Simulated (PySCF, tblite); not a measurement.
# C₄H₇B: geometry, infrared bands, NMR shifts and spin-spin couplings

Wanted: the infrared bands, NMR shifts and spin-spin couplings of C₄H₇B (`BCC#CC`), by calculation.

Computed with tblite 0.8.0 and PySCF 2.14.0, with density-fitted response routines of our own, on a single molecule in the gas phase. Atoms are numbered from 0 throughout.

## Step 1: Starting geometry

12 atoms, charge 0, multiplicity 1; geometry from: force field or distance geometry start.

Bonds of the start (Å): B0–C1 1.57, C1–C2 1.48, C2–C3 1.20, C3–C4 1.47, B0–H5 1.19, B0–H6 1.18, C1–H7 1.10, C1–H8 1.12, C4–H9 1.11, C4–H10 1.10, C4–H11 1.11.

## Step 2: Geometry optimisation with GFN2-xTB

Job settings and geometry (Å):

```
{"job": {"kind": "relax", "xc": "GFN2-xTB", "basis": "xTB"}, "charge": 0, "multiplicity": 1}
B     -1.860900    -0.257500    -1.483600
C     -0.370400    -0.751100    -1.407000
C      0.277400    -0.222900    -0.187800
C      0.791500     0.228600     0.793100
C      1.426200     0.753900     2.013600
H     -2.233400     0.388800    -2.408400
H     -2.638500    -0.535200    -0.635800
H      0.199400    -0.404100    -2.286800
H     -0.343000    -1.867600    -1.360400
H      2.422700     1.161000     1.752600
H      1.536900    -0.056400     2.754000
H      0.793200     1.561800     2.430300
```

On the command line:

```console
OMP_NUM_THREADS=1 python probes_run.py task.json out
```

One launch serves the whole session: the jobs run in the order shown.

The program printed:

```text
step      E/eV     max force
  0    -361.42838    1.030
  1    -361.43311    2.620
  2    -361.47412    0.459
  3    -361.48229    0.251
  4    -361.48685    0.166
  5    -361.48793    0.123
  6    -361.48979    0.141
  7    -361.49091    0.162
  8    -361.49185    0.098
  9    -361.49242    0.062
 10    -361.49287    0.063
 11    -361.49320    0.069
 12    -361.49346    0.045
 13    -361.49364    0.032
 14    -361.49376    0.030
 15    -361.49387    0.037
 16    -361.49399    0.033
 17    -361.49413    0.031
 18    -361.49424    0.027
 19    -361.49431    0.025
 20    -361.49438    0.031
 21    -361.49447    0.040
 22    -361.49461    0.039
 23    -361.49474    0.030
 24    -361.49483    0.020
 25    -361.49488    0.017
 26    -361.49493    0.025
 27    -361.49502    0.029
 28    -361.49513    0.028
 29    -361.49524    0.025
 30    -361.49534    0.025
 31    -361.49548    0.034
 32    -361.49572    0.054
 33    -361.49605    0.061
 34    -361.49642    0.050
 35    -361.49675    0.041
 36    -361.49705    0.046
 37    -361.49745    0.058
 38    -361.49807    0.070
 39    -361.49875    0.110
 40    -361.49586    0.273
 41    -361.49956    0.065
 42    -361.50008    0.063
 43    -361.50181    0.181
 44    -361.50273    0.070
 45    -361.50319    0.072
 46    -361.50419    0.149
 47    -361.50479    0.074
 48    -361.50531    0.074
 49    -361.50662    0.081
 50    -361.50751    0.092
 51    -361.50889    0.094
 52    -361.51061    0.085
 53    -361.51216    0.090
 54    -361.51336    0.142
 55    -361.51311    0.174
 56    -361.51666    0.157
 57    -361.51896    0.147
 58    -361.52545    0.112
 59    -361.52709    0.125
 60    -361.52855    0.131
 61    -361.52986    0.091
 62    -361.53087    0.067
 63    -361.53112    0.065
 64    -361.53152    0.056
 65    -361.53192    0.047
 66    -361.53227    0.053
 67    -361.53251    0.071
 68    -361.53274    0.082
 69    -361.53300    0.070
 70    -361.53322    0.047
 71    -361.53334    0.027
 72    -361.53340    0.026
 73    -361.53346    0.023
 74    -361.53357    0.026
 75    -361.53370    0.031
 76    -361.53383    0.035
 77    -361.53397    0.040
 78    -361.53418    0.049
 79    -361.53449    0.047
 80    -361.53483    0.047
 81    -361.53504    0.020
 82    -361.53504    0.064
 83    -361.53519    0.014
 84    -361.53522    0.009
```

Relaxation path: (not every step is listed)

| step | energy from step 0 (eV) | largest force (eV/Å) |
| --- | --- | --- |
| 0 | 0.0000 | 1.0296 |
| 1 | -0.0047 | 2.6201 |
| 2 | -0.0457 | 0.4594 |
| 3 | -0.0539 | 0.2508 |
| 4 | -0.0585 | 0.1665 |
| 5 | -0.0596 | 0.1230 |
| 6 | -0.0614 | 0.1407 |
| 7 | -0.0625 | 0.1619 |
| 8 | -0.0635 | 0.0976 |
| 15 | -0.0655 | 0.0367 |
| 22 | -0.0662 | 0.0394 |
| 29 | -0.0669 | 0.0246 |
| 36 | -0.0687 | 0.0462 |
| 43 | -0.0734 | 0.1806 |
| 50 | -0.0791 | 0.0921 |
| 57 | -0.0906 | 0.1466 |
| 64 | -0.1031 | 0.0563 |
| 71 | -0.1050 | 0.0272 |
| 78 | -0.1058 | 0.0487 |
| 79 | -0.1061 | 0.0473 |
| 80 | -0.1064 | 0.0471 |
| 81 | -0.1067 | 0.0197 |
| 82 | -0.1067 | 0.0636 |
| 83 | -0.1068 | 0.0136 |
| 84 | -0.1068 | 0.0095 |

Distances of close pairs at the start and the end, largest changes first:

| bond | before (Å) | after (Å) | change (Å) |
| --- | --- | --- | --- |
| C1–C2 | 1.478 | 1.451 | -0.028 |
| C3–C4 | 1.473 | 1.449 | -0.024 |
| C1–H8 | 1.118 | 1.098 | -0.020 |
| B0–H5 | 1.188 | 1.170 | -0.018 |
| C4–H9 | 1.108 | 1.090 | -0.017 |
| C4–H11 | 1.108 | 1.090 | -0.017 |
| B0–H6 | 1.183 | 1.169 | -0.015 |
| C4–H10 | 1.103 | 1.090 | -0.013 |

The end geometry stands in the next job.

## Step 3: Harmonic vibrations with GFN2-xTB

Job settings and geometry (Å):

```
{"job": {"kind": "ir", "xc": "GFN2-xTB", "basis": "xTB"}, "charge": 0, "multiplicity": 1}
B     -1.913462    -0.289449    -1.523646
C     -0.380153    -0.607867    -1.389206
C      0.270799    -0.155859    -0.174217
C      0.801258     0.222608     0.831504
C      1.443264     0.680223     2.047066
H     -2.463542    -0.614393    -2.504036
H     -2.502170     0.252181    -0.671615
H      0.155932    -0.188490    -2.249946
H     -0.239072    -1.693220    -1.475653
H      2.435907     1.071312     1.822491
H      1.542443    -0.146657     2.750603
H      0.849994     1.468924     2.510629
```

The program printed:

```text
mode    cm-1     km/mol
  1      27.2      0.11
  2     108.1      3.11
  3     134.5      1.74
  4     207.2     10.46
  5     265.7      1.49
  6     296.9      0.25
  7     421.7      0.26
  8     554.6      0.43
  9     700.0      1.95
 10     856.8    220.33
 11     881.5      4.76
 12     955.4     15.72
 13    1024.3     16.54
 14    1030.7      7.88
 15    1101.0      2.06
 16    1184.4     37.94
 17    1197.8     44.56
 18    1273.2     70.55
 19    1392.9      1.78
 20    1406.1     19.01
 21    1463.3      3.82
 22    1463.9      3.81
 23    2421.4      0.05
 24    2638.3    120.16
 25    2677.5    125.32
 26    2893.4     24.32
 27    2921.3     44.64
 28    2993.7     32.64
 29    2995.1     32.49
 30    3004.0     38.72
```

Which atoms move in the most intense modes:

| cm⁻¹ | km/mol | atoms |
| --- | --- | --- |
| 857 | 220.3 | H6 30 %, B0 26 %, H5 24 %, C1 10 % |
| 1184 | 37.9 | H5 21 %, H7 18 %, H8 15 %, H6 15 % |
| 1198 | 44.6 | H5 21 %, H6 20 %, C2 11 %, B0 10 % |
| 1273 | 70.5 | C1 43 %, H7 15 %, H8 13 % |
| 2638 | 120.2 | H5 68 %, H6 28 % |
| 2678 | 125.3 | H6 65 %, H5 24 %, B0 11 % |
| 2921 | 44.6 | H7 58 %, H8 37 % |
| 3004 | 38.7 | H10 40 %, H9 33 %, H11 25 % |

## Step 4: Nuclear shieldings: PBE0/pcSseg-1

The job, as its differences from that of step 3:

```diff
@@ -1,2 +1,2 @@
-{"job": {"kind": "ir", "xc": "GFN2-xTB", "basis": "xTB"}, "charge": 0, "multiplicity": 1}
+{"job": {"kind": "nmr", "xc": "PBE0", "basis": "pcSseg-1"}, "charge": 0, "multiplicity": 1}
 B     -1.913462    -0.289449    -1.523646
```

Method: GIAO PBE0/pcSseg-1 NMR shielding, non-relativistic, gas phase.

The program printed:

```text
coarse grid: 9776 points
cycle   1  E = -181.0736566422  dE =  4.419e-01  |g| = 3.616e-01  |ddm| = 3.520e+00
cycle   2  E = -181.0846343279  dE = -1.098e-02  |g| = 3.064e-01  |ddm| = 1.023e+00
cycle   3  E = -181.1108472783  dE = -2.621e-02  |g| = 2.799e-02  |ddm| = 4.444e-01
cycle   4  E = -181.1110077443  dE = -1.605e-04  |g| = 1.441e-02  |ddm| = 4.191e-02
cycle   5  E = -181.1110377229  dE = -2.998e-05  |g| = 9.585e-03  |ddm| = 1.691e-02
cycle   6  E = -181.1110599049  dE = -2.218e-05  |g| = 1.144e-03  |ddm| = 7.520e-03
cycle   7  E = -181.1110602692  dE = -3.643e-07  |g| = 1.596e-04  |ddm| = 1.181e-03
final grid: 93648 points
cycle   8  E = -181.1402919965  dE = -2.681e-05  |g| = 6.166e-03  |ddm| = 4.275e-02
cycle   9  E = -181.1402923778  dE = -3.813e-07  |g| = 6.208e-03  |ddm| = 1.230e-02
cycle  10  E = -181.1403021492  dE = -9.771e-06  |g| = 5.792e-04  |ddm| = 5.288e-03
cycle  11  E = -181.1403022121  dE = -6.291e-08  |g| = 2.919e-04  |ddm| = 6.520e-04
cycle  12  E = -181.1403022318  dE = -1.964e-08  |g| = 7.940e-05  |ddm| = 2.558e-04
cycle  13  E = -181.1403022334  dE = -1.588e-09  |g| = 1.101e-05  |ddm| = 7.879e-05
cycle  14  E = -181.1403022334  dE = -3.081e-11  |g| = 2.291e-06  |ddm| = 1.683e-05
converged SCF energy = -181.1403022334

GIAO shielding tensors (ppm)
atom      isotropic    diamagn.    paramagn.     s11        s22        s33       span
  0 B        8.035     190.804    -182.769    -65.584    -35.670    125.360    190.944
  1 C      163.363     254.884     -91.521    136.944    171.986    181.160     44.216
  2 C      100.846     262.717    -161.871      4.606     22.600    275.333    270.728
  3 C      107.268     266.613    -159.345     22.243     29.538    270.022    247.779
  4 C      181.960     253.433     -71.473    174.905    175.121    195.855     20.950
  5 H       23.850      28.947      -5.096     16.578     26.908     28.065     11.488
  6 H       23.639      29.325      -5.686     15.336     27.460     28.120     12.785
  7 H       29.009      29.447      -0.438     22.994     28.838     35.195     12.201
  8 H       29.131      29.414      -0.284     23.033     28.989     35.371     12.338
  9 H       29.743      28.575       1.168     24.644     28.062     36.523     11.880
 10 H       29.737      29.020       0.717     24.786     27.968     36.456     11.669
 11 H       29.680      29.819      -0.138     24.535     28.023     36.484     11.949
```

It took 8.1 s on 1 thread of Arm Neoverse V1, shared host; peak memory 0.52 GiB.

The references, computed at this level on geometries of the same kind, shield at (ppm): 1H TMS 31.72, 13C TMS 186.9, 11B BF3·OEt2 100.1. Their shielding less the atom's gives the shift. The references are single molecules in the gas phase. Atoms listed in one row are averaged.

| atoms | environment | σ (ppm) | δ (ppm) | δ scaled to CDCl3 |
| --- | --- | --- | --- | --- |
| C2 | alkyne carbon | 100.8 | 86.1 | 82.1 |
| C3 | alkyne carbon | 107.3 | 79.7 | 75.8 |
| C1 | propargylic sp3 CH2 bonded to B | 163.4 | 23.6 | 21.1 |
| C4 | propargylic methyl carbon | 182.0 | 5.0 | 2.9 |
| H5, H6 | hydrogen on a boron bonded to C | 23.74 | 7.97 | – |
| H7, H8 | hydrogen on a propargylic sp3 CH2 bonded to B | 29.07 | 2.65 | 2.60 |
| H9, H10, H11 | hydrogen on a propargylic methyl carbon | 29.72 | 2.00 | 1.99 |
| B0 | boron bonded to C, 2 H | 8.0 | 92.0 | – |

The scaled column applies a straight-line fit of computed shieldings to shifts measured in CDCl3 (root-mean-square error 0.16 ppm for H, 1.9 ppm for C).

The run also stored atomic charges by several schemes (e):

| atoms | Mulliken | IAO | Hirshfeld | ESP fit |
| --- | --- | --- | --- | --- |
| B0 | 0.24 | 0.11 | 0.18 | 0.53 |
| C1 | -0.42 | -0.43 | -0.12 | -0.25 |
| C2 | -0.06 | -0.07 | -0.07 | -0.21 |
| C3 | -0.31 | -0.07 | -0.07 | 0.04 |
| C4 | -0.19 | -0.43 | -0.10 | -0.53 |

Mayer bond orders: B0–C1 0.97, C1–C2 1.15, C2–C3 2.62, C3–C4 1.22.

## Step 5: Indirect couplings: B3LYP/pcJ-1

The job, as its differences from that of step 4:

```diff
@@ -1,2 +1,2 @@
-{"job": {"kind": "nmr", "xc": "PBE0", "basis": "pcSseg-1"}, "charge": 0, "multiplicity": 1}
+{"job": {"kind": "j", "xc": "B3LYP", "basis": "pcJ-1"}, "charge": 0, "multiplicity": 1}
 B     -1.913462    -0.289449    -1.523646
```

With the program's defaults for keys left out, this is: B3LYP/pcJ-1 indirect spin-spin coupling, non-relativistic, gas phase.

The program printed:

```text
coarse grid: 9776 points
cycle   1  E = -181.3342620250  dE =  3.789e-01  |g| = 4.243e-01  |ddm| = 3.059e+00
cycle   2  E = -181.3394610490  dE = -5.199e-03  |g| = 3.956e-01  |ddm| = 8.829e-01
cycle   3  E = -181.3822241195  dE = -4.276e-02  |g| = 3.682e-02  |ddm| = 4.813e-01
cycle   4  E = -181.3824582408  dE = -2.341e-04  |g| = 2.119e-02  |ddm| = 4.554e-02
cycle   5  E = -181.3825292215  dE = -7.098e-05  |g| = 1.277e-02  |ddm| = 2.182e-02
cycle   6  E = -181.3825681705  dE = -3.895e-05  |g| = 1.536e-03  |ddm| = 9.394e-03
cycle   7  E = -181.3825687931  dE = -6.226e-07  |g| = 2.233e-04  |ddm| = 1.403e-03
final grid: 93648 points
cycle   8  E = -181.4225525244  dE = -8.455e-05  |g| = 5.348e-03  |ddm| = 2.201e-02
cycle   9  E = -181.4225512453  dE =  1.279e-06  |g| = 5.700e-03  |ddm| = 8.426e-03
cycle  10  E = -181.4225592068  dE = -7.961e-06  |g| = 5.712e-04  |ddm| = 4.332e-03
cycle  11  E = -181.4225591560  dE =  5.080e-08  |g| = 7.226e-04  |ddm| = 8.704e-04
cycle  12  E = -181.4225592802  dE = -1.242e-07  |g| = 1.054e-04  |ddm| = 5.195e-04
cycle  13  E = -181.4225592830  dE = -2.828e-09  |g| = 9.880e-06  |ddm| = 9.796e-05
cycle  14  E = -181.4225592830  dE = -2.063e-11  |g| = 3.678e-06  |ddm| = 1.304e-05
converged SCF energy = -181.4225592830

Indirect spin-spin couplings (Hz)
  i      j    bonds     total        FC       PSO       DSO        SD
  0 B    1 C    1     47.963    50.086    -2.550     0.146     0.281
  0 B    2 C    2     -4.564    -4.501    -0.022    -0.011    -0.029
  0 B    3 C    3      2.235     2.441    -0.109    -0.077    -0.019
  0 B    4 C    4     -1.041    -1.022     0.031    -0.052     0.002
  0 B    5 H    1    130.124   131.116    -1.869     0.304     0.574
  0 B    6 H    1    138.677   139.624    -1.914     0.328     0.639
  0 B    7 H    2     -5.243    -5.129     0.083    -0.363     0.167
  0 B    8 H    2     -5.205    -5.173     0.119    -0.348     0.197
  0 B    9 H    5      2.384     2.428     0.193    -0.237     0.001
  0 B   10 H    5      0.509     0.561     0.148    -0.197    -0.003
  0 B   11 H    5      3.468     3.534     0.061    -0.118    -0.009
  1 C    2 C    1     73.159    74.563    -1.597     0.194         -
  1 C    3 C    2     12.819    13.198    -0.244    -0.135         -
  1 C    4 C    3      1.210     1.244     0.039    -0.072         -
  1 C    5 H    2      6.544     7.006    -0.289    -0.173         -
  1 C    6 H    2      3.873     4.311    -0.243    -0.195         -
  1 C    7 H    1    124.002   121.801     1.483     0.717         -
  1 C    8 H    1    122.314   120.076     1.518     0.720         -
  1 C    9 H    4     -1.496    -1.471     0.206    -0.231         -
  1 C   10 H    4     -1.645    -1.617     0.204    -0.232         -
  1 C   11 H    4     -1.549    -1.523     0.206    -0.232         -
  2 C    3 C    1    200.756   192.822     7.784     0.149         -
  2 C    4 C    2     13.068    13.391    -0.180    -0.144         -
  2 C    5 H    3     11.237    11.227     0.307    -0.298         -
  2 C    6 H    3      7.207     7.120    -0.008     0.094         -
  2 C    7 H    2    -10.194   -10.103     0.039    -0.131         -
  2 C    8 H    2    -10.868   -10.776     0.036    -0.127         -
  2 C    9 H    3      4.658     4.370     0.705    -0.418         -
  2 C   10 H    3      4.684     4.395     0.707    -0.417         -
  2 C   11 H    3      4.657     4.364     0.710    -0.417         -
  3 C    4 C    1     74.265    75.612    -1.516     0.169         -
  3 C    5 H    4      1.162     1.142     0.302    -0.282         -
  3 C    6 H    4     -0.251    -0.140    -0.042    -0.069         -
  3 C    7 H    3      4.200     3.909     0.692    -0.401         -
  3 C    8 H    3      4.221     3.929     0.693    -0.401         -
  3 C    9 H    2    -11.248   -11.159     0.116    -0.205         -
  3 C   10 H    2    -11.329   -11.248     0.122    -0.203         -
  3 C   11 H    2    -11.251   -11.156     0.110    -0.204         -
  4 C    7 H    4     -1.625    -1.602     0.215    -0.238         -
  4 C    8 H    4     -1.651    -1.628     0.215    -0.238         -
  4 C    9 H    1    136.420   134.659     1.209     0.552         -
  4 C   10 H    1    136.296   134.533     1.211     0.553         -
  4 C   11 H    1    136.716   134.962     1.202     0.553         -
  5 H    6 H    2      6.330     6.593     2.041    -2.304         -
  5 H    7 H    3      1.653     1.734     0.505    -0.586         -
  5 H    8 H    3      0.987     1.063     0.558    -0.635         -
  5 H    9 H    6      0.167     0.236     0.623    -0.691         -
  5 H   11 H    6      0.414     0.484     0.492    -0.563         -
  6 H    7 H    3      2.254     2.403     1.706    -1.855         -
  6 H    8 H    3      1.350     1.488     1.640    -1.778         -
  6 H    9 H    6     -0.151    -0.084     0.558    -0.624         -
  7 H    8 H    2    -25.577   -25.744     2.394    -2.226         -
  7 H    9 H    5      5.618     5.708     0.432    -0.522         -
  7 H   10 H    5      3.416     3.512     0.914    -1.010         -
  7 H   11 H    5      0.859     0.953     0.785    -0.879         -
  8 H    9 H    5      0.683     0.775     0.750    -0.842         -
  8 H   10 H    5      5.303     5.393     0.444    -0.534         -
  8 H   11 H    5      4.044     4.140     0.938    -1.035         -
  9 H   10 H    2    -16.738   -16.801     3.016    -2.953         -
  9 H   11 H    2    -16.381   -16.442     3.019    -2.958         -
 10 H   11 H    2    -16.555   -16.618     3.022    -2.958         -
```

Wall time 18 s (1 thread of Arm Neoverse V1, shared host); peak memory 0.8 GiB.

A choice of the couplings up to four bonds, sorted by the number of bonds, with means over like pairs; isotopes 11B, 13C, 1H:

| pair | bonds | J (Hz) | Fermi contact (Hz) |
| --- | --- | --- | --- |
| C2–C3 | 1 | 200.8 | 192.8 |
| C4–H9 | 1 | 136.5 | 134.7 |
| B0–H5 | 1 | 134.4 | 135.4 |
| C1–H7 | 1 | 123.2 | 120.9 |
| C3–C4 | 1 | 74.3 | 75.6 |
| C1–C2 | 1 | 73.2 | 74.6 |
| B0–C1 | 1 | 48.0 | 50.1 |
| H7–H8 | 2 | -25.6 | -25.7 |
| H9–H10 | 2 | -16.6 | -16.6 |
| C2–C4 | 2 | 13.1 | 13.4 |
| C1–C3 | 2 | 12.8 | 13.2 |
| C3–H9 | 2 | -11.3 | -11.2 |
| C2–H7 | 2 | -10.5 | -10.4 |
| H5–H6 | 2 | 6.3 | 6.6 |
| B0–H7 | 2 | -5.2 | -5.2 |
| C1–H5 | 2 | 5.2 | 5.7 |
| C2–H5 | 3 | 9.2 | 9.2 |
| C2–H9 | 3 | 4.7 | 4.4 |
| C3–H7 | 3 | 4.2 | 3.9 |
| B0–C3 | 3 | 2.2 | 2.4 |
| H5–H7 | 3 | 1.6 | 1.7 |
| C1–C4 | 3 | 1.2 | 1.2 |
| C4–H7 | 4 | -1.6 | -1.6 |
| C1–H9 | 4 | -1.6 | -1.5 |
| B0–C4 | 4 | -1.0 | -1.0 |

The spin-dipole term was solved for some atoms only; pairs without it lack that part.

Quadrupole couplings from the field gradients of the same density:

| atom | isotope | eQq/h (MHz) | η |
| --- | --- | --- | --- |
| B0 | 11B | 6.028 | 0.06 |

Joined with the shifts from before (PBE0/pcSseg-1, scaled to CDCl3 for protons on carbon, raw for the others), the couplings predict the line list below for 400 MHz. H–H couplings in it are scaled by factors fitted to measured ones, so they differ from the table. Couplings to quadrupolar nuclei are left out.

1H NMR δ 7.97 (br, 2H), 2.60 (m, 2H), 1.99 (t, J = 3.3 Hz, 3H).

## Step 6: Outcome

| quantity | value |
| --- | --- |
| strongest single infrared mode (GFN2-xTB) | 857 cm⁻¹, 220 km/mol |
| zero-point energy (GFN2-xTB) | 57.9 kcal/mol |
| 13C shifts against TMS (PBE0/pcSseg-1) | 86.1, 79.7, 23.6, 5.0 ppm |
| 1H shifts against TMS (PBE0/pcSseg-1, means over atoms taken as alike) | 7.97, 2.65, 2.00 ppm |
| 11B shifts against BF3·OEt2 (PBE0/pcSseg-1) | 92.0 ppm |
| largest coupling of the table (B3LYP/pcJ-1) | 1J(C,C) C2–C3, 200.8 Hz |

What this shows: Relaxing lowered the energy by 0.107 eV in 84 steps; the close pair that moved most is C1–C2, from 1.478 to 1.451 Å. All 30 modes are real, so the xTB geometry is a minimum. The strongest single mode, at 857 cm⁻¹, moves mainly H6, B0 and H5. Unscaled tight-binding wavenumbers are off by several per cent, some by more. Its intensities can rank the bands wrongly. At PBE0/pcSseg-1: The widest tensor belongs to C2: span 271 ppm, with a paramagnetic part of -162 ppm. Of the pairs tabulated at B3LYP/pcJ-1, C2–C3 couples most strongly (200.8 Hz; Fermi contact 192.8 Hz).
